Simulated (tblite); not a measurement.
# One shape, several levels: C2H6As (SMILES [CH2][AsH]C)

Wanted: a comparison of 3 runs (GFN2-xTB, IPEA1-xTB, GFN1-xTB) of C2H6As. 

Program for the calculation: tblite 0.8.0.

10 further runs of the same task are left out: 10 set aside as unsound or not needed.

### 1 The molecule

C2H6As has 9 atoms, charge 0, and is taken as a doublet. As SMILES, `[CH2][AsH]C`. The C3–H8 distance was set to 1.414 Å, away from the relaxed value.

Bond lengths: C1–As2 1.877 Å, As2–C3 1.976 Å, C1–H4 1.082 Å, C1–H5 1.081 Å, As2–H6 1.507 Å, C3–H7 1.089 Å, C3–H9 1.088 Å. Angles: C1–As2–C3 99.5°, C1–As2–H6 96.8°, C3–As2–H6 97.4°, As2–C1–H4 118.4°, As2–C1–H5 119.6°, As2–C3–H7 108.9°, As2–C3–H9 110.4°, H4–C1–H5 113.6°, H7–C3–H9 108.4°. A long bond or contact: C3–H8 1.414 Å.

### 2 Energy and gradient at GFN2-xTB (run 1)

xtb_job.py reads:

```python
import json
import numpy as np
from ase import Atoms
from tblite.ase import TBLite
from ase.units import Debye

system = Atoms(
    symbols=["C", "As", "C", "H", "H", "H", "H", "H", "H"],
    positions=[
        [-0.809204, 0.827879, -1.104883],
        [-0.771634, 0.789939, 0.770927],
        [0.113856, -0.955701, 1.044907],
        [-1.275384, 0.002429, -1.626393],
        [-0.904614, 1.773959, -1.618503],
        [0.448646, 1.656729, 0.941827],
        [-0.583814, -1.749981, 0.781567],
        [1.263560, -1.065080, 0.228710],
        [0.396226, -1.078251, 2.088527],
    ],
)
start = system.get_positions()

system.calc = TBLite(method="GFN2-xTB", multiplicity=2, accuracy=0.1)
print(f"E: {system.get_potential_energy():.6f} eV")
print(f"Dipole: {np.linalg.norm(system.get_dipole_moment()) / Debye:.4f} D")
for a, q in zip(system, system.get_charges()):
    print(f"{a.symbol}{a.index + 1} {q:+.4f}")
print("Forces (eV/angstrom):")
for a, F in zip(system, system.get_forces()):
    print(f"{a.symbol:<2} {F[0]:11.6f} {F[1]:11.6f} {F[2]:11.6f}")
json.dump(dict(energy=system.get_potential_energy(), forces=system.get_forces().tolist(), dipole=system.get_dipole_moment().tolist(), charges=system.get_charges().tolist(),
               symbols=system.get_chemical_symbols(), start=start.tolist(), final=system.positions.tolist()), open("results.json", "w"))
```

The run is started by

```bash
$ python xtb_job.py
```

Standard output:

```text
------------------------------------------------------------
  cycle        total energy    energy error   density error
------------------------------------------------------------
      1     -9.546011903870  -9.6388878E+00   1.7663838E-01
      2     -9.560734697391  -1.4722794E-02   1.6398012E-01
      3     -9.572910072993  -1.2175376E-02   8.4097412E-02
      4     -9.573383022681  -4.7294969E-04   1.9470362E-02
      5     -9.573511570480  -1.2854780E-04   1.0040313E-02
      6     -9.573529787001  -1.8216522E-05   3.7288409E-03
      7     -9.573543231600  -1.3444599E-05   1.0033825E-03
      8     -9.573543826165  -5.9456449E-07   8.4958316E-04
      9     -9.573544506709  -6.8054408E-07   8.0058352E-05
     10     -9.573544498185   8.5237861E-09   7.1572669E-05
     11     -9.573544514464  -1.6279451E-08   1.7188362E-05
     12     -9.573544516021  -1.5570052E-09   4.1301224E-06
     13     -9.573544516068  -4.6643578E-11   9.5083226E-07
------------------------------------------------------------

 total:                                   0.009 sec
E: -260.509415 eV
Dipole: 0.9334 D
C1 -0.1364
As2 +0.0391
C3 -0.0934
H4 +0.0403
H5 +0.0421
H6 -0.0107
H7 +0.0529
H8 +0.0134
H9 +0.0527
Forces (eV/angstrom):
C    -0.042919    0.029754    0.035420
As    0.296118   -0.210072   -0.107301
C     2.365347   -0.000236   -1.781798
H     0.009090   -0.002746    0.006141
H     0.000888    0.011427   -0.011411
H    -0.065636   -0.000772    0.008258
H     0.282273   -0.002931   -0.198679
H    -3.114816    0.186069    2.254232
H     0.269655   -0.010494   -0.204862
```

Run time: 0.52 s. Hardware: 1 thread of Intel Xeon at 2.50GHz (Skylake/Cascade Lake), shared host.

### 3 Energy and forces at IPEA1-xTB (run 2)

molecule.xyz reads:

```xyz
9

C     -0.809204     0.827879    -1.104883
As    -0.771634     0.789939     0.770927
C      0.113856    -0.955701     1.044907
H     -1.275384     0.002429    -1.626393
H     -0.904614     1.773959    -1.618503
H      0.448646     1.656729     0.941827
H     -0.583814    -1.749981     0.781567
H      1.263560    -1.065080     0.228710
H      0.396226    -1.078251     2.088527
```

run.py reads:

```python
# IPEA1-xTB energy and gradient with ASE
import json
import numpy as np
from ase.io import read
from tblite.ase import TBLite
from ase.units import kJ, mol as mol_
from ase.units import Debye

system = read("molecule.xyz")
start = system.get_positions()

system.calc = TBLite(
    method="IPEA1-xTB",
    charge=0,
    multiplicity=2,
    accuracy=0.1,
    spin_polarization=1.0,
    verbosity=0,
)
print(f"E: {system.get_potential_energy() / (kJ / mol_):.6f} kJ/mol")
print(f"Dipole: {np.linalg.norm(system.get_dipole_moment()) / Debye:.4f} D")
for a, q in zip(system, system.get_charges()):
    print(f"{a.symbol}{a.index + 1} {q:+.4f}")
print("Forces (eV/angstrom):")
for a, F in zip(system, system.get_forces()):
    print(f"{a.symbol:<2} {F[0]:11.6f} {F[1]:11.6f} {F[2]:11.6f}")
json.dump(dict(energy=system.get_potential_energy(), forces=system.get_forces().tolist(), dipole=system.get_dipole_moment().tolist(), charges=system.get_charges().tolist(),
               symbols=system.get_chemical_symbols(), start=start.tolist(), final=system.positions.tolist()), open("results.json", "w"))
```

The run is started by

```bash
$ python run.py
```

Standard output:

```text
E: -28576.344424 kJ/mol
Dipole: 0.6545 D
C1 -0.0800
As2 -0.0152
C3 -0.0631
H4 +0.0358
H5 +0.0402
H6 +0.0008
H7 +0.0285
H8 +0.0203
H9 +0.0326
Forces (eV/angstrom):
C    -0.173909    0.048700    0.118719
As    1.013698    0.136205   -0.118550
C     3.972588   -0.114707   -2.958902
H     0.001547    0.045035   -0.076342
H    -0.011956    0.001827   -0.125240
H    -0.620524   -0.346145    0.016929
H     0.420298    0.009251   -0.202819
H    -4.941724    0.302556    3.625273
H     0.339981   -0.082724   -0.279069
```

It took 1.6 s on 1 thread of Intel Xeon at 2.50GHz (Skylake/Cascade Lake), shared host; peak memory 0.091 GiB.

### 4 Energy and forces at GFN1-xTB (run 3)

script.py reads:

```python
# GFN1-xTB energy and gradient
import json
import numpy as np
from tblite.interface import Calculator

symbols = ["C", "As", "C", "H", "H", "H", "H", "H", "H"]
numbers = np.array([6, 33, 6, 1, 1, 1, 1, 1, 1])
positions = np.array([
    [-0.809204, 0.827879, -1.104883],
    [-0.771634, 0.789939, 0.770927],
    [0.113856, -0.955701, 1.044907],
    [-1.275384, 0.002429, -1.626393],
    [-0.904614, 1.773959, -1.618503],
    [0.448646, 1.656729, 0.941827],
    [-0.583814, -1.749981, 0.781567],
    [1.263560, -1.065080, 0.228710],
    [0.396226, -1.078251, 2.088527],
]) / 0.5291772

calculator = Calculator("GFN1-xTB", numbers, positions, charge=0, uhf=1)
calculator.set("verbosity", 0)
calculator.set("accuracy", 0.1)
res = calculator.singlepoint()

print(f"E(total): {res.get('energy'):.8f} Eh")
eps = np.atleast_2d(res.get("orbital-energies")) * 27.211386
occ = np.atleast_2d(res.get("orbital-occupations"))
filled = occ.sum(axis=0) if eps.shape[0] == 1 else occ[0]
homo = np.nonzero(filled > 0.5)[0].max()
print("  MO   occupation   energy/eV")
for i in range(max(0, homo - 4), min(eps.shape[1], homo + 5)):
    print(f"{i + 1:4d} {filled[i]:10.4f} {eps[0, i]:12.4f}")
mu = res.get("dipole") * 2.541746
print(f"Dipole moment: {np.linalg.norm(mu):.4f} D, components " + " ".join(f"{c:.4f}" for c in mu))
q = res.get("charges")
g = res.get("gradient")
print("atom     charge      dE/dx        dE/dy        dE/dz   (Eh/bohr)")
for i, s in enumerate(symbols):
    print(f"{s:<2}{i + 1:<3} {q[i]:9.4f} {g[i, 0]:12.7f} {g[i, 1]:12.7f} {g[i, 2]:12.7f}")
print(f"gradient norm {np.linalg.norm(g):.6f} Eh/bohr")
out = {k: np.asarray(res.get(k)).tolist() for k in ("energy", "gradient", "charges", "dipole", "orbital-energies", "orbital-occupations")}
out.update(symbols=symbols, positions=(positions * 0.529177210903).tolist())
json.dump(out, open("results.json", "w"))
```

The run is started by

```bash
$ python script.py
```

Standard output:

```text
E(total): -9.70118529 Eh
  MO   occupation   energy/eV
   6     2.0000     -13.7200
   7     2.0000     -12.7761
   8     2.0000     -12.5002
   9     2.0000     -11.6169
  10     1.0000      -9.6168
  11     0.0000      -5.3192
  12     0.0000      -4.4844
  13     0.0000      -3.5087
  14     0.0000      -2.8124
Dipole moment: 0.7682 D, components -0.1139 -0.5649 0.5081
atom     charge      dE/dx        dE/dy        dE/dz   (Eh/bohr)
C 1     -0.1543    0.0000466    0.0003682   -0.0073789
As2      0.1027   -0.0057846    0.0014328    0.0063976
C 3     -0.0995   -0.0550546   -0.0000727    0.0421961
H 4      0.0342    0.0002662   -0.0012391    0.0013078
H 5      0.0349    0.0007702    0.0006584    0.0011716
H 6     -0.0012    0.0021767    0.0009688   -0.0004624
H 7      0.0342   -0.0067767   -0.0000674    0.0025585
H 8      0.0171    0.0689425   -0.0032308   -0.0507775
H 9      0.0320   -0.0045863    0.0011819    0.0049873
gradient norm 0.111336 Eh/bohr
```

Run time: 0.35 s. Hardware: 1 thread of Intel Xeon at 2.50GHz (Skylake/Cascade Lake), shared host.

### 5 All runs side by side

| run | level | spin polarization | energy (Eh) | dipole moment (D) | largest force (eV/Å) | wall time |
| --- | --- | --- | --- | --- | --- | --- |
| 1 | GFN2-xTB | – | -9.573544 | 0.93 | 3.849 | 0.52 s |
| 2 | IPEA1-xTB | 1 | -10.884155 | 0.65 | 6.136 | 1.6 s |
| 3 | GFN1-xTB | – | -9.701185 | 0.77 | 4.406 | 0.35 s |

### 6 What came out

| quantity | value |
| --- | --- |
| run 3: total energy | -9.70119 Eh |
| run 3: dipole moment | 0.77 D |
| run 3: HOMO energy (as the program lists it) | -9.62 eV |
| run 3: LUMO energy (as the program lists it) | -5.32 eV |
| run 3: largest force on an atom | 4.406 eV/Å |

**Reading.** The dipole moment (its size) runs from 0.65 D (IPEA1-xTB) to 0.93 D (GFN2-xTB). Force-field and semi-empirical energies have zeros of their own, so their totals don't compare. All runs together took 2.5 s, the longest 1.6 s.
